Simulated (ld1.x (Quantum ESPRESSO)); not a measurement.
**Mg: related potentials compared**

One potential is built and tested. Then a few of its settings are changed, to learn what that costs or gains.

Method: ld1.x (Quantum ESPRESSO) 7.5, PBE, scalar-relativistic.

1 further run of the same task is left out (it didn't finish).

## 1. The design

Typed settings, in words:

```
element                 : magnesium (Mg, Z = 12)
type                    : PAW
frozen core             : [He]
valence charge          : 10
reference configuration : 2s2 2p6 3s1 3p0 (charge +1)
partial waves           : 2s (bound): rcut 1.00, rcutus 1.30 bohr; 3s (bound): rcut 1.00, rcutus 1.30 bohr; 2p (bound): rcut 1.00, rcutus 1.25 bohr; 3p (bound, empty): rcut 1.00, rcutus 1.25 bohr
local potential         : all-electron potential smoothed inside 0.90 bohr (lloc = -1)
core correction         : Bessel-smoothed model core, default radius (core density twice the valence density)
augmentation charge     : BESSEL, radius 0.70 bohr
```

An earlier all-electron run gives the scale for the radii.

All-electron outer shells of the reference configuration (PBE, scalar-relativistic, ld1.x):

```tsv
shell	level (eV)	outermost node (bohr)	outermost maximum (bohr)
1s	-1268.87	–	0.09
2s	-88.91	0.18	0.54
2p	-55.68	–	0.48
3s	-11.38	0.89	2.35
3p	-7.05	0.94	2.90
3d	-2.83	–	4.72
```

## 2. Generation of the first potential

Contents of Mg.in:

```
 &input
   title='Mg', zed=12., rel=1, dft='PBE', iswitch=3,
   config='[Ne] 3s1 3p0',
   nld=2, rlderiv=1.40, eminld=-9.0, emaxld=5.0, deld=0.04
 /
 &inputp
   pseudotype=3, lpaw=.true., tm=.true., lloc=-1, rcloc=0.90,
   nlcc=.true., new_core_ps=.true.,
   which_augfun='BESSEL', rmatch_augfun=0.70,
   file_pseudopw='Mg.UPF', file_wfcaegen='ae.wfc', file_wfcncgen='nc.wfc', file_beta='beta', file_chi='chi', file_wfcusgen='us.wfc'
 /
4
2S  1  0   2.00   0.00  1.00  1.30  0.0
3S  2  0   1.00   0.00  1.00  1.30  0.0
2P  2  1   6.00   0.00  1.00  1.25  0.0
3P  3  1   0.00   0.00  1.00  1.25  0.0
 &test
   configts(1)='2s2 2p6 3s1 3p0'
 /
```

On the command line:

```
$ ld1.x < Mg.in > Mg.out
```

The output, Mg.out (without the banner and most projector matrices):

```text
     Program LD1 v.7.5
     --------------------------- All-electron run ----------------------------

     Mg
     scalar relativistic calculation

     atomic number is 12.00
     dft =PBE   lsd =0 sic =0 latt =0  beta=0.20 tr2=1.0E-14
     Exchange-correlation= PBE
                           (   1   4   3   4   0   0   0)
     mesh =1129 r(mesh) = 100.99726 a.u. xmin = -7.00 dx = 0.01250
     1 Ry =  13.60569312 eV, c = 137.03599908

     n l     nl                  e(Ry)          e(Ha)          e(eV)
     1 0     1S 1( 2.00)       -93.2602       -46.6301     -1268.8700
     2 0     2S 1( 2.00)        -6.5351        -3.2676       -88.9147
     2 1     2P 1( 6.00)        -4.0921        -2.0460       -55.6758
     3 0     3S 1( 1.00)        -0.8363        -0.4181       -11.3780
     3 1     3P 1( 0.00)        -0.5180        -0.2590        -7.0479

     final scf error:  9.9E-15 reached in  28 iterations

     Etot =    -399.975562 Ry,    -199.987781 Ha,   -5441.944747 eV

     Ekin =     400.468939 Ry,     200.234469 Ha,    5448.657487 eV
     Encl =    -952.486877 Ry,    -476.243438 Ha,  -12959.244151 eV
     Eh   =     184.339015 Ry,      92.169507 Ha,    2508.060065 eV
     Exc  =     -32.296638 Ry,     -16.148319 Ha,    -439.418147 eV

     normalization and overlap integrals

     s(1S/1S) =  1.000000  <r> =   0.1306  <r2> =    0.0230  r(max) =   0.0854
     s(2S/2S) =  1.000000  <r> =   0.6965  <r2> =    0.5842  r(max) =   0.5434
     s(2P/2P) =  1.000000  <r> =   0.6877  <r2> =    0.6072  r(max) =   0.4796
     s(3S/3S) =  1.000000  <r> =   2.7935  <r2> =    9.0124  r(max) =   2.3457
     s(3P/3P) =  1.000000  <r> =   3.5035  <r2> =   14.2786  r(max) =   2.9011

     ------------------------ End of All-electron run ------------------------

     --------------------- Generating PAW atomic setup --------------------

      Generating local potential from pseudized AE potential:
      Matching radius rcloc =   0.9000

      Local pseudo, rcloc= 0.896 Estimated cut-off energy=    29.57 Ry

      Computing core charge for nlcc:

       r > 0.19 : true rho core
      Core charge pseudized with two Bessel functions
      Integrated core pseudo-charge :   1.58
      Wfc-us  2S rcutus= 1.304  Estimated cut-off energy=    31.51 Ry
      Wfc-us  3S rcutus= 1.304  Estimated cut-off energy=    66.50 Ry
      Wfc-us  2P rcutus= 1.240  Estimated cut-off energy=    53.57 Ry
      Wfc-us  3P rcutus= 1.240  Estimated cut-off energy=   102.96 Ry

     Required augmentation: BESSEL   radius:    0.700000
     Suggested rho cutoff for augmentation: 109.16 Ry

     Estimated PAW energy = -140.705471 Ryd

     The PAW screened D coefficients
    -0.32353     1.79141     0.00000     0.00000
     1.79141     0.74635     0.00000     0.00000
     0.00000     0.00000    -3.60199    -0.47900
     0.00000     0.00000    -0.47900    -0.46504

     The PAW descreened D coefficients (US)
     4.09465    -0.98929     0.00000     0.00000
    -0.98929    -1.68145     0.00000     0.00000
     0.00000     0.00000     6.69493    -0.35892
     0.00000     0.00000    -0.35892    -1.12719

     ------------------- End of pseudopotential generation -------------------

     [... the all-electron block is printed once more ...]


     Computing logarithmic derivative in   1.39635
     Computing logarithmic derivative in   1.39635
     Computing the partial wave expansion
     R is outside the sphere for l=    0 j= 0.00
     R is outside the sphere for l=    0 j= 0.00
     R is outside the sphere for l=    1 j= 0.00
     R is outside the sphere for l=    1 j= 0.00

     ---------------------- Testing the pseudopotential ----------------------

     Mg
     scalar relativistic calculation

     atomic number is 12.00   valence charge is 10.00
     dft = SLA  PW   PBX  PBC   lsd =0 sic =0 latt =0  beta=0.20 tr2=1.0E-14
     mesh =1129 r(mesh) = 100.99726 xmin = -7.00 dx = 0.01250

     n l     nl             e AE (Ry)        e PS (Ry)    De AE-PS (Ry)
     1 0     2S   1( 2.00)       -6.53511       -6.53508       -0.00003
     2 1     2P   1( 6.00)       -4.09209       -4.09206       -0.00003
     2 0     3S   1( 1.00)       -0.83627       -0.83626       -0.00001
     3 1     3P   1( 0.00)       -0.51801       -0.51800       -0.00001

     eps = 7.2E-15  iter =  5

     Etot =    -399.975562 Ry,    -199.987781 Ha,   -5441.944747 eV
     Etotps =  -140.705466 Ry,     -70.352733 Ha,   -1914.395388 eV

     Ekin =     130.407960 Ry,      65.203980 Ha,    1774.290682 eV
     Encl =    -331.362216 Ry,    -165.681108 Ha,   -4508.412617 eV
     Ehrt =      92.545481 Ry,      46.272741 Ha,    1259.145416 eV
     Ecxc =     -32.296691 Ry,     -16.148346 Ha,    -439.418868 eV
     (Ecc =      -8.944521 Ry,      -4.472261 Ha,    -121.696414 eV)

     ---------------------- End of pseudopotential test ----------------------
```

Wall time 1.2 s (1 thread, shared host). This counts the later configuration tests of the new file too.

Partial waves on a coarse radial grid (AE all-electron, PS pseudo):

| r (bohr) | 3s AE | 3s PS | 3p AE | 3p PS |
| --- | --- | --- | --- | --- |
| 0.065 | -0.1436 | 0.1521 | 0.0339 | 0.0148 |
| 0.130 | -0.0808 | 0.2936 | 0.0943 | 0.0567 |
| 0.195 | 0.0345 | 0.4148 | 0.1500 | 0.1188 |
| 0.260 | 0.1415 | 0.5081 | 0.1908 | 0.1907 |
| 0.325 | 0.2197 | 0.5684 | 0.2149 | 0.2609 |
| 0.390 | 0.2653 | 0.5937 | 0.2235 | 0.3183 |
| 0.455 | 0.2814 | 0.5849 | 0.2193 | 0.3544 |
| 0.520 | 0.2733 | 0.5455 | 0.2048 | 0.3644 |
| 0.585 | 0.2469 | 0.4814 | 0.1828 | 0.3477 |
| 0.650 | 0.2070 | 0.3992 | 0.1551 | 0.3076 |
| 0.715 | 0.1580 | 0.3066 | 0.1234 | 0.2507 |
| 0.780 | 0.1032 | 0.2103 | 0.0892 | 0.1846 |
| 0.845 | 0.0452 | 0.1162 | 0.0533 | 0.1168 |
| 0.910 | -0.0140 | 0.0284 | 0.0166 | 0.0531 |
| 0.975 | -0.0729 | -0.0509 | -0.0204 | -0.0031 |
| 1.040 | -0.1305 | -0.1211 | -0.0571 | -0.0510 |
| 1.105 | -0.1858 | -0.1829 | -0.0933 | -0.0919 |
| 1.170 | -0.2384 | -0.2380 | -0.1286 | -0.1285 |
| 1.235 | -0.2879 | -0.2879 | -0.1628 | -0.1628 |
| 1.300 | -0.3341 | -0.3341 | -0.1958 | -0.1958 |
| 1.365 | -0.3767 | -0.3767 | -0.2274 | -0.2274 |
| 1.430 | -0.4158 | -0.4158 | -0.2577 | -0.2577 |
| 1.495 | -0.4514 | -0.4514 | -0.2865 | -0.2865 |
| 1.560 | -0.4834 | -0.4834 | -0.3137 | -0.3137 |
| 1.625 | -0.5121 | -0.5121 | -0.3394 | -0.3394 |
| 1.690 | -0.5374 | -0.5374 | -0.3636 | -0.3636 |

## 3. Testing the new file in other configurations

Contents of Mg.test.in:

```
 &input
   title='Mg', zed=12., rel=1, dft='PBE', iswitch=2,
   config='[Ne] 3s1 3p0'
 /
 &test
   file_pseudo='Mg.UPF', nconf=8,
   configts(1)='2s2 2p6 3s1 3p0',
   configts(2)='2s2 2p6 3s2 3p0',
   configts(3)='2s2 2p6 3s0 3p0',
   configts(4)='2s2 2p6 3s1.5 3p0',
   configts(5)='2s1 2p6 3s2 3p0',
   configts(6)='2s2 2p6 3s1 3p1',
   configts(7)='2s2 2p5 3s2 3p0',
   configts(8)='2s2 2p6 3s0 3p2'
 /
```

On the command line:

```
$ ld1.x < Mg.test.in > Mg.test.out
```

Mg.test.out, the pseudopotential blocks:

```text
     ---------------------- Testing the pseudopotential ----------------------

     Mg
     scalar relativistic calculation

     atomic number is 12.00   valence charge is 10.00
     dft =SLA  PW   PBX  PBC   lsd =0 sic =0 latt =0  beta=0.20 tr2=1.0E-14
     mesh =1129 r(mesh) = 100.99726 xmin = -7.00 dx = 0.01250

     n l     nl             e AE (Ry)        e PS (Ry)    De AE-PS (Ry)
     1 0     2S   1( 2.00)       -6.53511       -6.53508       -0.00003
     2 1     2P   1( 6.00)       -4.09209       -4.09206       -0.00003
     2 0     3S   1( 1.00)       -0.83627       -0.83626       -0.00001
     3 1     3P   1( 0.00)       -0.51801       -0.51800       -0.00001

     eps = 7.2E-15  iter =  5

     Etot =    -399.975562 Ry,    -199.987781 Ha,   -5441.944747 eV
     Etotps =  -140.705466 Ry,     -70.352733 Ha,   -1914.395388 eV

     Ekin =     130.407960 Ry,      65.203980 Ha,    1774.290682 eV
     Encl =    -331.362216 Ry,    -165.681108 Ha,   -4508.412617 eV
     Ehrt =      92.545481 Ry,      46.272741 Ha,    1259.145416 eV
     Ecxc =     -32.296691 Ry,     -16.148346 Ha,    -439.418868 eV
     (Ecc =      -8.944521 Ry,      -4.472261 Ha,    -121.696414 eV)

     ---------------------- End of pseudopotential test ----------------------

     ---------------------- Testing the pseudopotential ----------------------

     Mg
     [...]
     n l     nl             e AE (Ry)        e PS (Ry)    De AE-PS (Ry)
     1 0     2S   1( 2.00)       -5.86852       -5.86843       -0.00010
     2 1     2P   1( 6.00)       -3.42605       -3.42592       -0.00013
     2 0     3S   1( 2.00)       -0.34584       -0.34584       -0.00000
     3 1     3P   1( 0.00)       -0.09776       -0.09775       -0.00000

     eps = 1.6E-15  iter = 16

     Etot =    -400.560618 Ry,    -200.280309 Ha,   -5449.904849 eV
     Etotps =  -141.290530 Ry,     -70.645265 Ha,   -1922.355595 eV
     dEtot_ae =      -0.585057 Ry
     dEtot_ps =      -0.585064 Ry,   Delta E=       0.000008 Ry

     [...]
     ---------------------- End of pseudopotential test ----------------------

     ---------------------- Testing the pseudopotential ----------------------

     Mg
     [...]
     n l     nl             e AE (Ry)        e PS (Ry)    De AE-PS (Ry)
     1 0     2S   1( 2.00)       -7.34754       -7.34753       -0.00000
     2 1     2P   1( 6.00)       -4.90276       -4.90277        0.00001
     2 0     3S   1( 0.00)       -1.34541       -1.34538       -0.00003
     3 1     3P   1( 0.00)       -0.94730       -0.94729       -0.00001

     eps = 9.3E-16  iter =  9

     Etot =    -398.871176 Ry,    -199.435588 Ha,   -5426.918820 eV
     Etotps =  -139.601073 Ry,     -69.800536 Ha,   -1899.369358 eV
     dEtot_ae =       1.104385 Ry
     dEtot_ps =       1.104393 Ry,   Delta E=      -0.000008 Ry

     [...]
     ---------------------- End of pseudopotential test ----------------------

     ---------------------- Testing the pseudopotential ----------------------

     Mg
     [...]
     n l     nl             e AE (Ry)        e PS (Ry)    De AE-PS (Ry)
     1 0     2S   1( 2.00)       -6.18174       -6.18167       -0.00007
     2 1     2P   1( 6.00)       -3.73906       -3.73897       -0.00008
     2 0     3S   1( 1.50)       -0.58208       -0.58207       -0.00001
     3 1     3P   1( 0.00)       -0.29702       -0.29702       -0.00000

     eps = 3.3E-15  iter = 10

     Etot =    -400.329531 Ry,    -200.164766 Ha,   -5446.760749 eV
     Etotps =  -141.059441 Ry,     -70.529720 Ha,   -1919.211465 eV
     dEtot_ae =      -0.353970 Ry
     dEtot_ps =      -0.353975 Ry,   Delta E=       0.000006 Ry

     [...]
     ---------------------- End of pseudopotential test ----------------------

     ---------------------- Testing the pseudopotential ----------------------

     Mg
     [...]
     n l     nl             e AE (Ry)        e PS (Ry)    De AE-PS (Ry)
     1 0     2S   1( 1.00)       -7.61916       -7.62194        0.00278
     2 1     2P   1( 6.00)       -5.19258       -5.19614        0.00356
     2 0     3S   1( 2.00)       -1.04357       -1.04367        0.00010
     3 1     3P   1( 0.00)       -0.65925       -0.66067        0.00142

     eps = 5.8E-15  iter = 10

     Etot =    -393.837640 Ry,    -196.918820 Ha,   -5358.434074 eV
     Etotps =  -134.566019 Ry,     -67.283009 Ha,   -1830.863953 eV
     dEtot_ae =       6.137921 Ry
     dEtot_ps =       6.139447 Ry,   Delta E=      -0.001526 Ry

     [...]
     ---------------------- End of pseudopotential test ----------------------

     ---------------------- Testing the pseudopotential ----------------------

     Mg
     [...]
     n l     nl             e AE (Ry)        e PS (Ry)    De AE-PS (Ry)
     1 0     2S   1( 2.00)       -6.02101       -6.02095       -0.00006
     2 1     2P   1( 6.00)       -3.57762       -3.57754       -0.00008
     2 0     3S   1( 1.00)       -0.41683       -0.41683       -0.00000
     3 1     3P   1( 1.00)       -0.15220       -0.15219       -0.00000

     eps = 2.5E-15  iter = 13

     Etot =    -400.304013 Ry,    -200.152006 Ha,   -5446.413551 eV
     Etotps =  -141.033919 Ry,     -70.516959 Ha,   -1918.864222 eV
     dEtot_ae =      -0.328451 Ry
     dEtot_ps =      -0.328453 Ry,   Delta E=       0.000002 Ry

     [...]
     ---------------------- End of pseudopotential test ----------------------

     ---------------------- Testing the pseudopotential ----------------------

     Mg
     [...]
     n l     nl             e AE (Ry)        e PS (Ry)    De AE-PS (Ry)
     1 0     2S   1( 2.00)       -7.64802       -7.65135        0.00333
     2 1     2P   1( 5.00)       -5.23439       -5.23835        0.00396
     2 0     3S   1( 2.00)       -1.04395       -1.04397        0.00002
     3 1     3P   1( 0.00)       -0.66056       -0.66224        0.00168

     eps = 5.3E-15  iter = 15

     Etot =    -396.257874 Ry,    -198.128937 Ha,   -5391.363029 eV
     Etotps =  -136.985455 Ry,     -68.492728 Ha,   -1863.782065 eV
     dEtot_ae =       3.717688 Ry
     dEtot_ps =       3.720011 Ry,   Delta E=      -0.002323 Ry

     [...]
     ---------------------- End of pseudopotential test ----------------------

     ---------------------- Testing the pseudopotential ----------------------

     Mg
     [...]
     n l     nl             e AE (Ry)        e PS (Ry)    De AE-PS (Ry)
     1 0     2S   1( 2.00)       -6.15736       -6.15728       -0.00008
     2 1     2P   1( 6.00)       -3.71288       -3.71276       -0.00011
     2 0     3S   1( 0.00)       -0.47341       -0.47341        0.00000
     3 1     3P   1( 2.00)       -0.19565       -0.19564       -0.00000

     eps = 9.6E-15  iter = 11

     Etot =    -400.032668 Ry,    -200.016334 Ha,   -5442.721724 eV
     Etotps =  -140.762567 Ry,     -70.381284 Ha,   -1915.172292 eV
     dEtot_ae =      -0.057107 Ry
     dEtot_ps =      -0.057101 Ry,   Delta E=      -0.000005 Ry

     [...]
     ---------------------- End of pseudopotential test ----------------------
```

Excitation and ionisation energies from 2s2 2p6 3s1 3p0, with the error of the potential.

| valence configuration | charge | ΔE all-electron (eV) | error AE − PS (meV) |
| --- | --- | --- | --- |
| 2s2 2p6 3s2 3p0 | 0 | -7.960 | +0.1 |
| 2s2 2p6 3s0 3p0 | +2 | 15.026 | -0.1 |
| 2s2 2p6 3s1.5 3p0 | +0.5 | -4.816 | +0.1 |
| 2s1 2p6 3s2 3p0 | +1 | 83.511 | -21 |
| 2s2 2p6 3s1 3p1 | 0 | -4.469 | 0.0 |
| 2s2 2p5 3s2 3p0 | +1 | 50.582 | -32 |
| 2s2 2p6 3s0 3p2 | 0 | -0.777 | -0.1 |

## 4. Does it scatter like the atom?

Taken from the files of the generation run. The phase is arctan(r·u′/u) with u = r·R, unwrapped, with energies in Ry. A pole is an energy at which the radial function vanishes at the test radius. The pseudo phase is shifted by a multiple of π to meet the all-electron one at the reference energy. Levels narrower than the energy grid can be missing from the poles. Left out: s, where the overlap operator is not positive , so their phases aren't trusted. The last column is the largest difference on the grid between −1 and +1 Ry.

| channel | radius (bohr) | reference (Ry) | poles AE | poles PS | window around the reference with phases within 0.05 rad (Ry) | largest difference near zero (rad) |
| --- | --- | --- | --- | --- | --- | --- |
| p | 1.40 | -0.52 | -3.44 | -3.44 | below 3.1 | 0.001 |

Phases (rad) along the scan:

| E (Ry) | p AE | p PS |
| --- | --- | --- |
| -9.00 | 1.289 | 1.288 |
| -8.52 | 1.276 | 1.275 |
| -8.04 | 1.261 | 1.259 |
| -7.56 | 1.241 | 1.240 |
| -7.08 | 1.216 | 1.215 |
| -6.60 | 1.183 | 1.182 |
| -6.12 | 1.134 | 1.133 |
| -5.64 | 1.052 | 1.050 |
| -5.16 | 0.880 | 0.878 |
| -4.68 | 0.328 | 0.325 |
| -4.20 | -0.973 | -0.973 |
| -3.72 | -1.461 | -1.461 |
| -3.24 | -1.624 | -1.625 |
| -2.76 | -1.709 | -1.709 |
| -2.28 | -1.766 | -1.766 |
| -1.80 | -1.811 | -1.811 |
| -1.32 | -1.852 | -1.852 |
| -0.84 | -1.892 | -1.892 |
| -0.36 | -1.934 | -1.934 |
| 0.12 | -1.981 | -1.981 |
| 0.60 | -2.036 | -2.037 |
| 1.08 | -2.104 | -2.106 |
| 1.56 | -2.190 | -2.194 |
| 2.04 | -2.303 | -2.312 |
| 2.52 | -2.458 | -2.478 |
| 3.00 | -2.672 | -2.713 |
| 3.48 | -2.958 | -3.030 |
| 3.96 | -3.295 | -3.396 |
| 4.44 | -3.619 | -3.731 |
| 4.92 | -3.879 | -3.984 |

(Continued in part 2 of 2.)
